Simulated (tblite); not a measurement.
**GeH3O2 (SMILES [O][GeH2][OH]): GFN2-xTB**

Aim: the electronic atomisation energy of GeH3O2 at GFN2-xTB, from 4 runs. 

The calculation is run with tblite 0.8.0.

16 further runs of the same task are left out: 1 that didn't finish, 15 set aside as unsound or not needed.

## (1) The molecule

GeH3O2: 6 atoms, total charge 0, spin state doublet. SMILES: `[O][GeH2][OH]`. Geometry: optimised at GFN2-xTB. This is one conformer, not always the lowest.

Bond lengths: O1–Ge2 1.619 Å, Ge2–O3 1.731 Å, Ge2–H4 1.594 Å, Ge2–H5 1.498 Å, O3–H6 0.956 Å. Angles: O1–Ge2–O3 117.6°, O1–Ge2–H4 96.2°, O1–Ge2–H5 126.8°, O3–Ge2–H4 105.0°, O3–Ge2–H5 104.2°, Ge2–O3–H6 117.4°, H4–Ge2–H5 103.7°.

## (2) The harmonic vibrations at GFN2-xTB

The input, geom.xyz:

```xyz
6

O     -1.572314    -0.591978     0.494479
Ge    -0.329095     0.201662    -0.174216
O      1.227494     0.018737     0.560484
H     -0.263948    -0.673098    -1.504983
H     -0.332950     1.612466    -0.678021
H      1.312713    -0.631689     1.256057
```

The input, job.py:

```python
import json
import numpy as np
from tblite.interface import Calculator
from tblite.interface import symbols_to_numbers
from ase.data import atomic_masses

symbols = list(map(str, np.loadtxt("geom.xyz", skiprows=2, usecols=0, dtype=str, ndmin=1)))
numbers = np.array(symbols_to_numbers(symbols))
positions = np.loadtxt("geom.xyz", skiprows=2, usecols=(1, 2, 3), ndmin=2) / 0.52917721

calculator = Calculator("GFN2-xTB", numbers, positions, charge=0, uhf=1)
calculator.set("verbosity", 0)
calculator.set("accuracy", 0.01)
calculator.add("spin-polarization", 1.0)
wfn = calculator.singlepoint()
h = 0.005  # bohr
n = positions.size
H, D = np.zeros((n, n)), np.zeros((n, 3))
for a in range(n):
    g, d = [], []
    for sign in (1, -1):
        x = positions.ravel().copy()
        x[a] += sign * h
        calculator.update(x.reshape(-1, 3))
        y = calculator.singlepoint()
        g.append(y.get('gradient').ravel())
        d.append(y.get('dipole'))
    H[a], D[a] = (g[0] - g[1]) / (2 * h), (d[0] - d[1]) / (2 * h)
mass = np.repeat(atomic_masses[numbers], 3)
H = (H + H.T) / 2 / np.sqrt(np.outer(mass, mass))
# project out translations and rotations
com = positions - atomic_masses[numbers] @ positions / atomic_masses[numbers].sum()
T = [np.tile(v, len(numbers)) for v in np.eye(3)] + [np.cross(com, v).ravel() for v in np.eye(3)]
U, sv, _ = np.linalg.svd((np.array(T) * np.sqrt(mass)).T)
Q = U[:, (sv > 1e-3 * sv.max()).sum():]
w, V = np.linalg.eigh(Q.T @ H @ Q)
freq = np.sign(w) * np.sqrt(np.abs(w)) * 5140.487
inten = (((Q @ V).T / np.sqrt(mass)) @ D) ** 2
inten = inten.sum(axis=1) * 974.88
print(f"E = {wfn.get('energy'):.8f} Eh, max gradient {np.abs(wfn.get('gradient')).max():.2e} Eh/bohr")
print("mode   frequency/cm^-1   IR/(km/mol)")
for i, (v, s) in enumerate(zip(freq, inten), 1):
    print(f"{i:4d} {v:14.2f} {s:14.3f}")
zpe = freq[freq > 0].sum() / 2 / 219474.63
print(f"imaginary modes: {(freq < -10).sum()}, zero-point energy {zpe:.6f} Eh = {zpe * 2625.4996:.4f} kJ/mol")
out = {k: np.asarray(wfn.get(k)).tolist() for k in ("energy", "gradient", "charges", "dipole", "orbital-energies", "orbital-occupations")}
out.update(symbols=symbols, positions=(positions * 0.529177210903).tolist(), frequencies=freq.tolist(), intensities=inten.tolist(), zpe=zpe)
json.dump(out, open("results.json", "w"))
```

Run with:

```sh
$ python job.py
```

Log:

```text
E = -11.53781401 Eh, max gradient 2.68e-05 Eh/bohr
mode   frequency/cm^-1   IR/(km/mol)
   1         213.71         51.431
   2         244.81          4.466
   3         322.84        166.350
   4         451.54         38.628
   5         526.22         18.089
   6         577.87        119.591
   7         613.06         18.428
   8         800.49          5.096
   9         811.20        183.768
  10        1197.01         49.728
  11        1938.55         92.007
  12        3631.59         40.856
imaginary modes: 0, zero-point energy 0.025809 Eh = 67.7617 kJ/mol
```

Wall time 0.63 s (1 thread of Intel Xeon at 2.70GHz, shared host).

## (3) The Ge atom: the energy at GFN2-xTB

The input, xtb_job.py:

```python
import json
import numpy as np
from tblite.interface import Calculator

symbols = ["Ge"]
numbers = np.array([32])
positions = np.array([  # bohr
    [0.000000, 0.000000, 0.000000],
])

calculator = Calculator("GFN2-xTB", numbers, positions, charge=0, uhf=2)
calculator.set("verbosity", 0)
calculator.set("accuracy", 0.1)
calculator.add("spin-polarization", 1.0)
wfn = calculator.singlepoint()

print(f"total energy: {wfn.get('energy'):.8f} Eh")
eps = np.atleast_2d(wfn.get("orbital-energies")) * 27.211386
occ = np.atleast_2d(wfn.get("orbital-occupations"))
filled = occ.sum(axis=0) if eps.shape[0] == 1 else occ[0]
homo = np.nonzero(filled > 0.5)[0].max()
print(f"HOMO {eps[0, homo]:.4f} eV")
if homo + 1 < eps.shape[1]:
    print(f"LUMO {eps[0, homo + 1]:.4f} eV, gap {eps[0, homo + 1] - eps[0, homo]:.4f} eV")
mu = wfn.get("dipole") * 2.541746
print(f"Dipole moment: {np.linalg.norm(mu):.4f} D, components " + " ".join(f"{c:.4f}" for c in mu))
q = wfn.get("charges")
print("Charges:", " ".join(f"{s}{i + 1}={c:+.4f}" for i, (s, c) in enumerate(zip(symbols, q))))
out = {k: np.asarray(wfn.get(k)).tolist() for k in ("energy", "gradient", "charges", "dipole", "orbital-energies", "orbital-occupations")}
out.update(symbols=symbols, positions=(positions * 0.529177210903).tolist())
json.dump(out, open("results.json", "w"))
```

Run with:

```sh
$ python xtb_job.py
```

Log:

```text
total energy: -1.83518964 Eh
HOMO -6.8447 eV
LUMO 0.3868 eV, gap 7.2315 eV
Dipole moment: 0.0000 D, components 0.0000 0.0000 0.0000
Charges: Ge1=+0.0000
```

Run time: 0.25 s. Hardware: 1 thread of Intel Xeon at 2.70GHz, shared host.

## (4) The H atom: a single-point energy at GFN2-xTB

The input, script.py:

```python
import json
import numpy as np
from ase import Atoms
from ase.units import Bohr
from tblite.ase import TBLite
from ase.units import kJ, mol as mol_
from ase.units import Debye

atoms = Atoms(["H"], positions=Bohr * np.array([
    [0.000000, 0.000000, 0.000000],
]))
start = atoms.get_positions()

atoms.calc = TBLite(
    method="GFN2-xTB",
    multiplicity=2,
    accuracy=0.1,
    spin_polarization=1.0,
    verbosity=0,
)
print(f"E: {atoms.get_potential_energy() / (kJ / mol_):.6f} kJ/mol")
print(f"Dipole: {np.linalg.norm(atoms.get_dipole_moment()) / Debye:.4f} D")
print("Charges:", np.round(atoms.get_charges(), 4))
json.dump(dict(energy=atoms.get_potential_energy(), forces=atoms.get_forces().tolist(), dipole=atoms.get_dipole_moment().tolist(), charges=atoms.get_charges().tolist(),
               symbols=atoms.get_chemical_symbols(), start=start.tolist(), final=atoms.positions.tolist()), open("results.json", "w"))
```

Run the same way, it converges to -0.42930 Eh (log not shown).

## (5) The O atom: the energy at GFN2-xTB

The input, geom.xyz:

```xyz
1

O      0.000000     0.000000     0.000000
```

The input, xtb_job.py:

```python
import json
import numpy as np
from ase.io import read
from tblite.ase import TBLite
from ase.units import kJ, mol as mol_
from ase.units import Debye

atoms = read("geom.xyz")
start = atoms.get_positions()

atoms.calc = TBLite(
    method="GFN2-xTB",
    charge=0,
    multiplicity=3,
    accuracy=0.1,
    spin_polarization=1.0,
)
print(f"Energy: {atoms.get_potential_energy() / (kJ / mol_):.6f} kJ/mol")
print(f"Dipole: {np.linalg.norm(atoms.get_dipole_moment()) / Debye:.4f} D")
for a, q in zip(atoms, atoms.get_charges()):
    print(f"{a.symbol}{a.index + 1} {q:+.4f}")
json.dump(dict(energy=atoms.get_potential_energy(), forces=atoms.get_forces().tolist(), dipole=atoms.get_dipole_moment().tolist(), charges=atoms.get_charges().tolist(),
               symbols=atoms.get_chemical_symbols(), start=start.tolist(), final=atoms.positions.tolist()), open("results.json", "w"))
```

Run with:

```sh
$ python xtb_job.py
```

Log:

```text
------------------------------------------------------------
  cycle        total energy    energy error   density error
------------------------------------------------------------
      1     -3.823306951477  -3.8233070E+00   4.2640143E-01
      2     -3.823306951477   0.0000000E+00   2.5584086E-01
      3     -3.823306951477   0.0000000E+00   1.5348917E-05
      4     -3.823306951477   0.0000000E+00   4.7718789E-14
------------------------------------------------------------

 total:                                   0.001 sec
Energy: -10038.091020 kJ/mol
Dipole: 0.0000 D
O1 +0.0000
```

Run time: 1 s. Hardware: 1 thread of Intel Xeon at 2.70GHz, shared host.

## (6) What came out

Level: GFN2-xTB.

| quantity | value |
| --- | --- |
| molecule: total energy | -11.53781 Eh |
| molecule: dipole moment | 2.64 D |
| molecule: HOMO energy (as the program lists it) | -12.10 eV |
| molecule: LUMO energy (as the program lists it) | -3.92 eV |
| molecule: largest force on an atom | 0.002 eV/Å |
| molecule: lowest harmonic wavenumber | 214 cm⁻¹ |
| molecule: highest harmonic wavenumber | 3632 cm⁻¹ |
| molecule: zero-point energy | 67.8 kJ/mol |
| Ge atom: total energy | -1.83519 Eh |
| Ge atom: dipole moment | 0.00 D |
| Ge atom: HOMO energy (as the program lists it) | -6.84 eV |
| Ge atom: LUMO energy (as the program lists it) | 0.39 eV |
| Ge atom: largest force on an atom | 0.000 eV/Å |
| H atom: total energy | -0.42930 Eh |
| H atom: dipole moment | 0.00 D |
| H atom: largest force on an atom | 0.000 eV/Å |
| O atom: total energy | -3.82331 Eh |
| O atom: dipole moment | 0.00 D |
| O atom: largest force on an atom | 0.000 eV/Å |
| electronic atomisation energy | 20.902 eV |

**Reading.** Taking the molecule apart into free atoms costs 20.90 eV (2017 kJ/mol), before zero-point energy and without spin-orbit coupling. Tight-binding and semi-empirical models aren't fitted to free atoms, so this value can be far from the true one. All 12 modes (molecule) are real, so the shape is a minimum at this level.
